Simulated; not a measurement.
# AcN (NiAs type): from the first guess to the electronic structure, part 2 of 2

Task: find the zero-pressure cell of AcN (NiAs type) and describe its electrons. This structure was made by substitution into a known type, so it needn't be the compound's stable form.

DFT PBEsol, scalar-relativistic, plane waves, PAW. Earlier steps stand in the parts before.

## 7. Pressure against volume so far

| step | level | mesh | relaxed | volume (Å³/atom) | pressure (GPa) |
| --- | --- | --- | --- | --- | --- |
| 2 | PBEsol | 6×6×4 | nothing | 21.783 | -5.63 |
| 3 | PBEsol | 6×6×4 | shape, atoms | 21.783 | -7.38 |
| 4 | PBEsol | 6×6×4 | shape, atoms | 20.711 | -3.24 |
| 5 | PBEsol | 6×6×4 | shape, atoms | 20.042 | -0.08 |
| 6 | PBEsol | 10×10×6 | shape, atoms | 20.042 | -0.02 |

The cell before and after:

| cell as typed | before | after | change |
| --- | --- | --- | --- |
| a (Å) | 4.164 | 3.750 | -9.9 % |
| b (Å) | 4.164 | 3.750 | -9.9 % |
| c (Å) | 5.803 | 6.582 | +13.4 % |
| volume (Å³/atom) | 21.783 | 20.042 | -8.0 % |
| shortest distance (Å) | 2.808 | 2.720 | -3.1 % |
| space group | P6_3/mmc | P6_3/mmc | same |

## 8. The electronic structure

Input file input.yaml:

```yaml
crystal:
  lattice:
    - [3.7501557071, 0.0, 0.0]
    - [-1.8750778536, 3.2477301105, 0.0]
    - [0.0, 0.0, 6.582350502]
  atoms:
    - { symbol: Ac, position: [0.0, 0.0, 0.0] }
    - { symbol: Ac, position: [0.0, 0.0, 0.5] }
    - { symbol: "N", position: [0.3333333333, 0.6666666667, 0.25] }
    - { symbol: "N", position: [0.6666666667, 0.3333333333, 0.75] }
basis:
  ecutwfc: 600
  ecutrho_ratio: 5
kpoints:
  mp_grid: { grid: [10, 10, 6] }
  band_path:
    path:
      - [[0.0, 0.0, 0.0], [0.5, 0.0, 0.0], [0.33333333, 0.33333333, 0.0], [0.0, 0.0, 0.0], [0.0, 0.0, 0.5], [0.5, 0.0, 0.5], [0.33333333, 0.33333333, 0.5], [0.0, 0.0, 0.5]]
      - [[0.5, 0.0, 0.5], [0.5, 0.0, 0.0]]
      - [[0.33333333, 0.33333333, 0.5], [0.33333333, 0.33333333, 0.0]]
    npoints: 14
hamiltonian:
  xc: pbesol
scf:
  occupations: { method: gaussian, width: 0.05 }
  n_extra_bands: 19
output:
  forces: true
  stress: true
  eigenvalues: true
  populations: true
  hubbard: { sites: [{ species: Ac, l: f }] }
  dos: { projected: true, de: 0.02, nscf_kmesh: { grid: [15, 15, 9] } }
  bader: false
```

What it wrote:

```text
Warning: RAYON_NUM_THREADS=4 ignored (pool sized by the plan → 4); use --threads N
Ac: projections on atomic orbitals take those of the free atom [Xe 4f14] 5d10 5f0 6s2 6p6 6d1 7s2, of charge +0.00 (hamiltonian.pseudopotentials.projection_atoms); the dataset's partial waves leave at most 8.6e-6 of an orbital's norm unspanned inside its sphere
scf.n_extra_bands = 19 over 26 filled bands (N_el = 52.0): the run solves 45 bands
Engine: dft, x86_64-unknown-linux-gnu
Pseudopotentials: kind: paw
Pseudopotential: Ac, paw, valence charge 21, recommended cutoff 590 eV (normal), Ac.paw
Pseudopotential: N, paw, valence charge 5, recommended cutoff 420 eV (normal), N.paw
Functional definition: PBEsol
  exchange = pbesol_x
  correlation = pbesol_c
Crystal: 4 atoms, lattice volume = 80.170 Å³
Basis set: ecut = 600 eV, 2661 PW (Γ), exchange–correlation on 72×72×120 points (8 copies of the dense FFT grid, shifted against one another)
Bands: 45, of which v1, the nominal top of the filled ones, is band 26 counted from 1 (25 counted from 0)
Symmetry: 24 space group operations
Space group: P63/mmc (ITA 194), of the structure as read, at distance tolerance 4.3e-5 Å
k-points: 56 of 600
Non-local potential: Ac, projectors of the file, l = 0: 3, l = 1: 3, l = 2: 3, l = 3: 3
Non-local potential: N, projectors of the file, l = 0: 2, l = 1: 2, l = 2: 1
PAW form: soft (Blöchl's): semilocal exchange-correlation on the pseudo side does not see the compensation charge
PAW frozen core: Ac, regenerated for the run's functional, and the local potential with it (the file was generated under x = pbe(κ = 0.804, μ = 0.2195149727645171), c = pbe(β = 0.06672455060314922))
PAW frozen core: N, regenerated for the run's functional, and the local potential with it (the file was generated under x = pbe(κ = 0.804, μ = 0.2195149727645171), c = pbe(β = 0.06672455060314922))
PAW one-centre angular grid: Ac, 590 points (default); XC on 64 Gauss nodes
PAW one-centre angular grid: N, 110 points (default); XC on 64 Gauss nodes
Initial density: superposition of atomic densities (chi_scale 0.1, normalization cell, long waves kept (reshape's long-wave potential 0.00 eV rms))
Initial wavefunctions: pseudopotential atomic-orbital guess
Functional: x = pbesol(κ = 0.804, μ = 0.12345679012345678), c = pbesol(β = 0.046)
SCF iter   1: F=—  HF=-32477.586111 eV  |F-HF|=—  |Δ(HF+E_count)|=         —  Δρ=3.64e-2  dr2=9.13e-1  ethr=3.10e-3  ⟨swp⟩=7.9  Hψ=13512  notcnv=0  defer=329
preconditioner: auto → Kerker (q_TF=auto, 2.538 Å⁻¹)  [metal: Δε(μ)=0.036 eV  Ē_g=14.128 eV  σ=0.050 eV  W_gap=0.37  n_scr=22 (ndim 8)  ℏωp=21.9 eV  f_vac=0.000  D(μ)=0.40/eV (n_scr^D=2)]
SCF iter   2: F=—  HF=-32477.494114 eV  |F-HF|=—  |Δ(HF+E_count)|=   9.20e-2  Δρ=2.33e-2  dr2=4.54e-1  ethr=1.76e-3  ⟨swp⟩=2.0  Hψ=3231  notcnv=0  defer=703
SCF iter   3: F=—  HF=-32477.410500 eV  |F-HF|=—  |Δ(HF+E_count)|=   8.36e-2  Δρ=6.23e-3  dr2=3.58e-2  ethr=8.74e-4  ⟨swp⟩=2.3  Hψ=2532  notcnv=0  defer=717
SCF iter   4: F=—  HF=-32477.407637 eV  |F-HF|=—  |Δ(HF+E_count)|=   2.86e-3  Δρ=2.43e-3  dr2=4.86e-3  ethr=6.89e-5  ⟨swp⟩=2.0  Hψ=2514  notcnv=0  defer=717
SCF iter   5: F=—  HF=-32477.409064 eV  |F-HF|=—  |Δ(HF+E_count)|=   1.43e-3  Δρ=4.95e-4  dr2=2.61e-4  ethr=9.35e-6  ⟨swp⟩=2.4  Hψ=2323  notcnv=0  defer=717
SCF iter   6: F=—  HF=-32477.409115 eV  |F-HF|=—  |Δ(HF+E_count)|=   5.10e-5  Δρ=1.35e-4  dr2=1.61e-5  ethr=5.02e-7  ⟨swp⟩=2.1  Hψ=2364  notcnv=0  defer=717
SCF iter   7: F=—  HF=-32477.409105 eV  |F-HF|=—  |Δ(HF+E_count)|=   1.00e-5  Δρ=2.93e-5  dr2=7.60e-7  ethr=3.10e-8  ⟨swp⟩=2.5  Hψ=3168  notcnv=0  defer=717
SCF iter   8: F=-32477.409105 eV  HF=-32477.409105 eV  |F-HF|=7.21e-9  |Δ(HF+E_count)|=   3.47e-7  Δρ=6.34e-6  dr2=4.86e-8  ethr=1.92e-10  ⟨swp⟩=14.1  Hψ=17491  notcnv=0
SCF 1 converged in 8 iterations: F = -32477.409105 eV  dr2 = 4.86e-8
NSCF: frozen V_eff on 129 k-points
NSCF: frozen V_eff on 135 k-points
SCF converged after 8 iterations
Free energy (F): -32477.409105 eV
Harris-Foulkes:  -32477.409105 eV  (|F-HF|=7.21e-9)
Internal energy: -32477.408475 eV  (E = F + TS)
E sigma→0 (E₀):  -32477.408790 eV
Entropy (-TS):   -0.000630 eV (-0.158 meV/atom)
Fermi energy:    15.015320 eV
--- Per-component energies (eV) ---
  E_band       = -1052.321562
  E_kinetic    = 1056.720334
  E_local      = -6300.137897  (includes V_loc(G=0)·N_el)
  E_nonlocal   = 1361.586640
  E_hartree    = 2172.364870
  E_xc         = -1349.547464
  E_vxc        = -603.497362  (∫ρ·V_xc dr)
  E_paw        = -23201.924551  (= ΣΔE_a)
  E_vpaw       = -911.722829  (= ΣTr[D̂ρ^β])
  E_aug_tail   = 0.001282  (compensation charges beyond the density's cutoff)
  E_ewald      = -6217.003504
  E_core_change = 0.531815  (= ΣΔE_core)
  E_smearing   = -0.000630  (= −TS)
  E_closure    = 0.000000  (closes the sum)
  Σ components = -32477.409105   (vs F -32477.409105, Δ=0.00e0)
--- Forces (eV/Å), atoms counted from 1 ---
  atom   1  Ac     0.00000000     0.00000000    -0.00000000
  atom   2  Ac     0.00000000    -0.00000000     0.00000000
  atom   3  N      0.00000000     0.00000000    -0.00000000
  atom   4  N      0.00000000    -0.00000000     0.00000000
  max |Σ_I F_I| component: 9.25e-18 eV/Å
--- Stress (GPa, compression-positive) ---
        0.029797      -0.000000       0.000000
       -0.000000       0.029797      -0.000000
        0.000000      -0.000000      -0.114051
  P = ⅓ Tr σ = -0.0182 GPa (-0.182 kbar)
--- Band table (eV; the first three rows and the last of 56) ---
  k-point 0: bands = ["-58.0348", "-58.0270", "-58.0034", "-58.0034", "-58.0020", "-58.0020", "-57.9764", "-57.9764", "-57.9763", "-57.9763", "-19.3000", "-18.9972", "-1.7038", "1.6388", "1.6388", "2.0851", "2.0851", "2.1828", "2.6500", "4.8077", "11.5214", "12.8174", "12.8174", "14.1161", "14.1161", "14.1553", "14.8377", "17.2790", "18.2218", "18.2218", "18.3081", "18.6502", "18.6502", "20.3256", "20.5300", "20.5300", "20.5736", "20.6680", "21.6967", "21.6967", "22.8705", "22.9159", "22.9487", "22.9487", "23.0609"]
  k-point 1: bands = ["-58.0343", "-58.0275", "-58.0033", "-58.0033", "-58.0021", "-58.0021", "-57.9764", "-57.9764", "-57.9763", "-57.9763", "-19.2806", "-19.0184", "-1.5423", "1.4804", "1.6669", "1.6669", "2.0531", "2.0531", "3.2085", "4.7384", "11.6433", "12.8920", "12.8920", "13.8071", "14.0079", "14.0079", "15.2045", "17.7249", "18.3247", "18.3247", "18.4110", "18.7746", "18.7746", "19.6551", "20.1569", "20.4467", "20.4467", "21.2658", "21.4973", "21.4973", "22.8669", "22.8669", "22.8735", "22.9129", "23.0066"]
  k-point 2: bands = ["-58.0328", "-58.0290", "-58.0030", "-58.0030", "-58.0023", "-58.0023", "-57.9764", "-57.9764", "-57.9763", "-57.9763", "-19.2270", "-19.0757", "-1.0751", "0.5367", "1.7448", "1.7448", "1.9676", "1.9676", "3.7833", "4.5384", "11.9912", "13.1012", "13.1012", "13.1627", "13.7361", "13.7361", "16.0861", "18.4991", "18.6019", "18.6019", "18.7044", "18.7576", "18.9960", "18.9960", "19.7643", "20.3192", "20.3192", "21.0212", "21.0212", "21.2312", "22.8093", "22.8093", "22.8818", "22.8969", "22.8969"]
  k-point 55: bands = ["-58.0304", "-58.0304", "-58.0028", "-58.0028", "-58.0028", "-58.0028", "-57.9759", "-57.9759", "-57.9757", "-57.9757", "-18.9917", "-18.9917", "-0.2231", "-0.2231", "0.5602", "0.5602", "0.7786", "0.7786", "4.1675", "4.1675", "12.1436", "12.1436", "13.8531", "13.8531", "14.3516", "14.3516", "17.8415", "17.8415", "18.5750", "18.5750", "19.4404", "19.4404", "20.6370", "20.6370", "21.6151", "21.6151", "21.6956", "21.6956", "22.1972", "22.1972", "22.3275", "22.3275", "22.7659", "22.7659", "23.0844"]
--- Löwdin populations: 4 sites ---
  site symbol       q [e]
     0     Ac     20.5485
     1     Ac     20.5485
     2      N      5.4259
     3      N      5.4259
  spilling = 0.000984 (of n_electrons = 52.000000)
--- Occupation matrices: 2 shells (Löwdin-built; ε = 2.00e-2, provisional) ---
  Ac0 f_5F: site group D3d (-3m)
  Ac0 f_5F -      Tr n = 0.3198  λ = 0.019 0.035 0.040 0.040 0.062 0.062 0.063  [4× x(x2-3y2) 0.25 (T2u 0.75) Eu(0.50) | 3× z(x2-y2) 0.29 (T1u 0.99) Eu(0.67)]
  Ac1 f_5F: site group D3d (-3m)
  Ac1 f_5F -      Tr n = 0.3198  λ = 0.019 0.035 0.040 0.040 0.062 0.062 0.063  [4× x(x2-3y2) 0.25 (T2u 0.75) Eu(0.50) | 3× z(x2-y2) 0.29 (T1u 0.99) Eu(0.67)]
  Tr n, λ and their labels are of the run-group-symmetrised matrices; stabiliser: 48 of 48 elements of G0×{1,Θ} (closed), max defect 4.0e-16 at τ = 4.2e-3
```

It took 22 s on 4 threads of an x86-64 CPU, shared host; peak memory 0.91 GiB.

Read off: volume 20.042 Å³/atom, pressure -0.02 GPa, no gap.

Band energies at the corners of the path (eV from the Fermi level), the three nearest on each side:

| point | filled | empty |
| --- | --- | --- |
| Γ | -0.90 -0.86 -0.18 | 2.26 3.21 3.21 |
| M | -0.65 -0.44 -0.21 | 0.04 2.65 4.67 |
| K | -2.36 -1.37 -1.37 | 0.08 2.51 2.65 |
| A | -1.61 -1.61 -1.61 | 2.24 2.24 3.91 |
| L | -1.63 -1.45 -1.45 | 2.09 2.09 4.82 |
| H | -0.88 -0.85 -0.85 | 3.03 3.03 3.52 |

Bands that cross the Fermi level on the path (counted from 0), with the number of crossings: 25: 3, 26: 3.

The density of states, summed over windows 1 eV wide (Fermi level at zero):

| from | to | total | Ac 6d | Ac 5f | N 2p |
| --- | --- | --- | --- | --- | --- |
| -7 | -6 | 0.00 | 0.00 | 0.00 | 0.00 |
| -6 | -5 | 0.00 | 0.00 | 0.00 | 0.00 |
| -5 | -4 | 0.00 | 0.00 | 0.00 | 0.00 |
| -4 | -3 | 0.52 | 0.18 | 0.02 | 0.24 |
| -3 | -2 | 4.04 | 1.14 | 0.22 | 2.29 |
| -2 | -1 | 4.26 | 0.89 | 0.31 | 2.73 |
| -1 | 0 | 3.18 | 0.30 | 0.29 | 2.32 |
| 0 | 1 | 0.64 | 0.52 | 0.03 | 0.07 |
| 1 | 2 | 1.21 | 0.86 | 0.16 | 0.14 |
| 2 | 3 | 2.54 | 1.53 | 0.53 | 0.34 |
| 3 | 4 | 2.57 | 1.49 | 0.62 | 0.21 |
| 4 | 5 | 3.83 | 1.47 | 1.62 | 0.26 |
| 5 | 6 | 7.49 | 1.07 | 5.45 | 0.36 |

How the shells are filled (orbitals counted by the eigenvalues of the occupation matrices):

| shell | channel | electrons | over 0.8 | 0.2 to 0.8 | under 0.2 |
| --- | --- | --- | --- | --- | --- |
| Ac 5f (atom 1) | each spin | 0.32 | 0 | 0 | 7 |

## 9. What came out

What follows sums up all 2 parts. Changes of volume or cell count from the first structure of part 1.

| quantity | value |
| --- | --- |
| space group | P6_3/mmc (No. 194) |
| conventional cell | a = 3.750 Å, b = 3.750 Å, c = 6.582 Å, α = 90.00°, β = 90.00°, γ = 120.00° |
| volume | 20.042 Å³/atom |
| pressure | -0.02 GPa |
| gap | none (metal) |
| states at the Fermi level | about 0.9 (mean within 0.5 eV; 0.23 at the level itself) per eV per cell |

Over the 5 runs shown the cell moved from 21.78 to 20.04 Å³/atom, a change of -8.0 %, where the pressure is zero within 0.02 GPa. The first run had a gap of 0.14 eV, which closed on the way. Relaxing shape and atoms at fixed volume gained 543 meV/atom in step 3. The shape changed strongly (edges by -10, -10, +13 %), so the end may no longer be the structure type named at the start. There is no gap at this level of theory; the largest share of the states at the Fermi level is N 2p (56 % of the projected weight, then Ac 6d with 35 %). Spin–orbit coupling is left out, though the cell holds Ac; in elements this heavy it can shift levels and gaps by tenths of an eV.
